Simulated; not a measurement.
# Ba2TaC2: a trial structure relaxed

The task: take a trial cell of Ba2TaC2 to zero force and stress.

Computed with an electronic-structure code (DFT PBE, scalar-relativistic, plane waves, PAW, unless a step's input says otherwise).

1 further run of the same task is left out (it didn't finish).

### 1 Starting point

Symmetry: P-3m1, No. 164, trigonal system. The conventional cell has a = 3.830 Å, b = 3.830 Å, c = 10.137 Å, α = 90.00°, β = 90.00°, γ = 120.00°. Around Ba (site symmetry 3m) lie 3 C at 2.75 Å. Around Ta (site symmetry -3m) lie 6 C at 2.58 Å. Around C (site symmetry 3m) lie 3 Ta at 2.58 Å and 3 Ba at 2.75 Å.

As a file:

```cif
data_structure
_symmetry_space_group_name_H-M 'P 1'
_symmetry_Int_Tables_number 1
_cell_length_a 3.8302
_cell_length_b 3.8302
_cell_length_c 10.1373
_cell_angle_alpha 90.000
_cell_angle_beta 90.000
_cell_angle_gamma 120.000
_cell_volume 128.80
loop_
_atom_site_label
_atom_site_type_symbol
_atom_site_fract_x
_atom_site_fract_y
_atom_site_fract_z
_atom_site_occupancy
Ba1 Ba 0.66667 0.33333 0.29327 1
Ba2 Ba 0.33333 0.66667 0.70673 1
Ta1 Ta 0.00000 0.00000 0.00000 1
C1 C 0.66667 0.33333 0.86863 1
C2 C 0.33333 0.66667 0.13137 1
```

A structure generator made this guess: species swapped into a database cell of Na2ZrN2 (P-3m1, No. 164), with Ba on the Na sites, Ta on the Zr sites and C on the N sites. The dimensions are guesses.

### 2 Probe: one point on a coarse mesh

input.yaml reads:

```yaml
crystal:
  lattice:
    - [3.83023952, 0.0, 0.0]
    - [-1.91511976, 3.31708473, 0.0]
    - [0.0, 0.0, 10.13725662]
  atoms:
    - { symbol: Ba, position: [0.66666667, 0.33333333, 0.293268] }
    - { symbol: Ba, position: [0.33333333, 0.66666667, 0.706732] }
    - { symbol: Ta, position: [0.0, 0.0, 0.0] }
    - { symbol: C, position: [0.66666667, 0.33333333, 0.868626] }
    - { symbol: C, position: [0.33333333, 0.66666667, 0.131374] }
basis:
  ecutwfc: 420
kpoints:
  mp_grid: { grid: [6, 6, 2] }
hamiltonian:
  xc: pbe
scf:
  occupations: { method: gaussian, width: 0.1 }
  lower_state_search: "off"
output:
  forces: true
  stress: true
  eigenvalues: true
```

Started as:

```
$ dft run input.yaml --threads 1 --pin off --max-ram 2560MiB --backend cpu --events-out ev --progress --plain --runs-dir out
```

The log of the run (excerpt; [...] marks lines left out):

```text
Warning: RAYON_NUM_THREADS=1 ignored (pool sized by the plan → 1); use --threads N
[...]
Pseudopotentials: kind: paw
Pseudopotential: Ba, paw, valence charge 10, recommended cutoff 420 eV (normal), Ba.paw
Pseudopotential: Ta, paw, valence charge 13, recommended cutoff 420 eV (normal), Ta.paw
Pseudopotential: C, paw, valence charge 4, recommended cutoff 420 eV (normal), C.paw
Functional definition: PBE
[...]
Crystal: 5 atoms, lattice volume = 128.796 Å³
Basis set: ecut = 420 eV, 2505 PW (Γ), exchange–correlation on 54×54×144 points (8 copies of the dense FFT grid, shifted against one another)
Bands: 26, of which v1, the nominal top of the filled ones, is band 21 counted from 1 (20 counted from 0)
Symmetry: 12 space group operations
[...]
SCF converged after 7 iterations
Free energy (F): -22330.127082 eV
[...]
E sigma→0 (E₀):  -22330.122620 eV
Entropy (-TS):   -0.008925 eV (-1.785 meV/atom)
Fermi energy:    9.249869 eV
[...]
--- Forces (eV/Å), atoms counted from 1 ---
  atom   1  Ba    -0.00000000     0.00000000    -0.59199925
  atom   2  Ba     0.00000000    -0.00000000     0.59199925
  atom   3  Ta     0.00000000    -0.00000000     0.00000000
  atom   4  C      0.00000000     0.00000000     1.67004108
  atom   5  C     -0.00000000    -0.00000000    -1.67004108
[...]
--- Stress (GPa, compression-positive) ---
      -14.233726       0.000000       0.000000
        0.000000     -14.233726      -0.000000
        0.000000      -0.000000      -6.870459
  P = ⅓ Tr σ = -11.7793 GPa (-117.793 kbar)
--- Band table (eV; the first three rows and the last of 14) ---
[... band rows left out ...]
[...]
```

Wall time 6.2 s (1 thread of Arm Neoverse N1, shared host); peak memory 0.38 GiB.

From the probe: pressure -11.8 GPa, largest force 1.67 eV/Å, gap on this mesh none (metal). A cheap, loose relaxation comes first.

[end of part 1 of 3]
